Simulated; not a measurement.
# K2Te: how the settings move a calculation

Question: which choices in the input matter for K2Te?

Method: reference: DFT, PBE, plane-wave PAW, default files, scalar-relativistic.

1 further run of the same task is left out (set aside as unsound or not needed).

### Step 1. Starting point

The structure is cubic, space group Fm-3m (No. 225). Conventional cell: a = 8.152 Å, b = 8.152 Å, c = 8.152 Å, α = 90.00°, β = 90.00°, γ = 90.00°. K (site symmetry -43m) has 4 Te at 3.53 Å as nearest neighbours. Te (site symmetry m-3m) has 8 K at 3.53 Å as nearest neighbours.

As a file:

```xyz
3
Lattice="0.0000 4.0760 4.0760 4.0760 0.0000 4.0760 4.0760 4.0760 0.0000" Properties=species:S:1:pos:R:3 pbc="T T T"
K     2.0380    2.0380    2.0380
K     6.1140    6.1140    6.1140
Te    0.0000    0.0000    0.0000
```

### Step 2. Baseline

input.yaml

```yaml
crystal:
  lattice:
    - [0.0, 4.076, 4.076]
    - [4.076, 0.0, 4.076]
    - [4.076, 4.076, 0.0]
  atoms:
    - { symbol: K, position: [0.25, 0.25, 0.25] }
    - { symbol: K, position: [0.75, 0.75, 0.75] }
    - { symbol: Te, position: [0.0, 0.0, 0.0] }
kpoints:
  mp_grid: { grid: [6, 6, 6] }
scf:
  occupations: { method: fermi_dirac, width: 0.02 }
hamiltonian:
  xc: pbe
  pseudopotentials: { kind: paw }
output:
  forces: true
  stress: true
  populations: true
  efg: { quadrupole_moments_barn: { K: 0.0603 }, contact_densities: true }
relax:
  f_tol: 0.02
  max_steps: 60
```

Run with:

```console
> dft run input.yaml --threads 1 --pin off --max-ram 2560MiB --backend cpu --events-out ev --progress --plain --runs-dir out
```

### Step 3. Changing settings: starting moments, spin_polarized true

input.yaml

```yaml
crystal:
  lattice:
    - [0.0, 4.076, 4.076]
    - [4.076, 0.0, 4.076]
    - [4.076, 4.076, 0.0]
  atoms:
    - { symbol: K, position: [0.25, 0.25, 0.25], spin: 2.0 }
    - { symbol: K, position: [0.75, 0.75, 0.75], spin: 1.0 }
    - { symbol: Te, position: [0.0, 0.0, 0.0], spin: 2.0 }
kpoints:
  mp_grid: { grid: [6, 6, 6] }
scf:
  occupations: { method: fermi_dirac, width: 0.02 }
hamiltonian:
  xc: pbe
  pseudopotentials: { kind: paw }
output:
  forces: true
  stress: true
  populations: true
  efg: { quadrupole_moments_barn: { K: 0.0603 }, contact_densities: true }
magnetization:
  spin_polarized: true
```

Before running it: what results should come out? Wanted: for each run, ending; energy change; pressure; gap; force.

The runs gave:

| run | ending | energy change | pressure (GPa) | gap (eV) | force (eV/Å) | cycles | time |
| --- | --- | --- | --- | --- | --- | --- | --- |
| reference | converged | 0 | 0.4 | 2.21 | 0.00 | 6 | 2.8 s |
| 1: starting moments, spin_polarized true | converged | 0.0 meV/atom | 0.4 | 2.21 | 0.00 | 13 | 9.1 s |

**Reading.** With the changed spin polarisation the energy stays within 0.5 meV/atom: no moment survives, so both runs end on the same non-magnetic state. Symmetry fixes the atoms and the cell is held, so no setting can move this relaxation.  The gap of the reference lacks spin-orbit coupling, though the cell holds Te.

These are semilocal Kohn-Sham gaps, which aren't the measured quantity. Such gaps usually fall short of the measured ones; spin-orbit coupling, left out here, narrows gaps with Te, so the two errors partly cancel.

Time and hardware: of two timed runs behind this (inputs of 3 atoms), the shorter took 2.8 s of wall time and the longer 9.1 s, on one thread of Intel Xeon 6975P-C (Granite Rapids). The hosts were shared, and the program was a development build.
